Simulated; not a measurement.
CsLiCr2Te2S3:

```
CELL_PARAMETERS angstrom
6.10792 -0.01886 0.00581
-2.28822 5.93151 0.00333
-1.38462 -2.19395 7.56260
ATOMIC_POSITIONS crystal
Cs 0.06348 0.10178 0.99394
Li 0.57026 0.58143 0.57403
Cr 0.07801 0.50138 0.57990
Cr 0.43162 0.02972 0.53722
Te 0.54458 0.76732 0.28198
Te 0.01143 0.65932 0.29902
S 0.77800 0.37133 0.70773
S 0.39402 0.82508 0.74875
S 0.19605 0.23009 0.48646
```

The cell was built by a generator and needn't be a form met in nature.

| Item | Value |
| --- | --- |
| Program | unnamed code |
| Task | relaxation of cell and atoms |
| Functional | LDA |
| Potentials or basis | built-in PAW |
| Cutoff | 420 eV (not typed: the program's choice for these potentials) |
| k mesh | 4 × 4 × 3 |
| Occupations | fermi-dirac, width 0.05 eV |
| Spin | collinear spin, ferromagnetic start |
| Starting moments | [0.0, 0.0, 3.0, 3.0, 0.0, 0.0, 0.0, 0.0, 0.0] μB |

At the start: volume 30.42 Å³/atom.

How do energy, volume and symmetry change on relaxing?

It ends after 16 steps and the volume is 24.80 Å³/atom (-18.5 %); space group P1 (No. 1, to 0.05 Å); moment 1.54 μB per cell.

Step by step:
```tsv
step	energy change (eV)	largest force (eV/Å)	volume (Å³)
1	0.0000	0.5884	273.78
2	-0.2642	0.4565	253.14
3	-0.3754	0.1637	239.96
4	-0.5327	0.7607	221.89
5	-0.6202	0.4105	220.55
6	-0.6518	0.1270	219.63
7	-0.6600	0.0624	221.25
8	-0.6657	0.0712	223.63
9	-0.6671	0.0365	223.97
10	-0.6684	0.0260	224.10
11	-0.6694	0.0224	223.69
12	-0.6702	0.0239	223.22
13	-0.6704	0.0260	222.93
14	-0.6706	0.0115	223.15
15	-0.6706	0.0030	223.19
16	-0.6657	0.0031	223.19
```

Final structure:
```xyz
9
Lattice="5.9655 -0.0369 -0.1510 -2.2542 5.3808 0.0604 -1.5388 -1.9846 7.0090" Properties=species:S:1:pos:R:3 pbc="T T T"
Cs   -1.1671   -1.4231    6.9189
Li    1.2211    2.0264    3.8499
Cr   -1.5201    1.6442    4.1370
Cr    1.5552   -1.0657    3.7105
Te    0.9610    3.7788    1.8345
Te   -1.9991    2.8323    2.0345
S     2.7720    0.5540    4.7401
S    -0.4910    2.9521    5.4585
S    -0.2176    0.1360    3.6084
```

Caveat: the volume moved by over 15 %; the plane-wave basis is chosen anew once the cell has moved, so the energies of steps on either side of that aren't comparable; only a ferromagnetic start was run, and an antiferromagnetic order may lie lower in energy; the PAW data sets come from PBE, with cores solved anew for the run's functional, which leaves a small shift of forces and pressure; the starting moments weren't kept.

Run time: the LDA cell relaxation behind this (9 atoms in its input) took 6 min of wall time on 8 threads of Arm Neoverse V1, with a peak memory of 1.5 GiB. Launch command: `dft run input.yaml --threads 8 --pin off --max-ram 20480MiB --backend cpu --events-out ev --progress --plain --runs-dir out`. The host was shared, so the time is rough. The program was a development build.
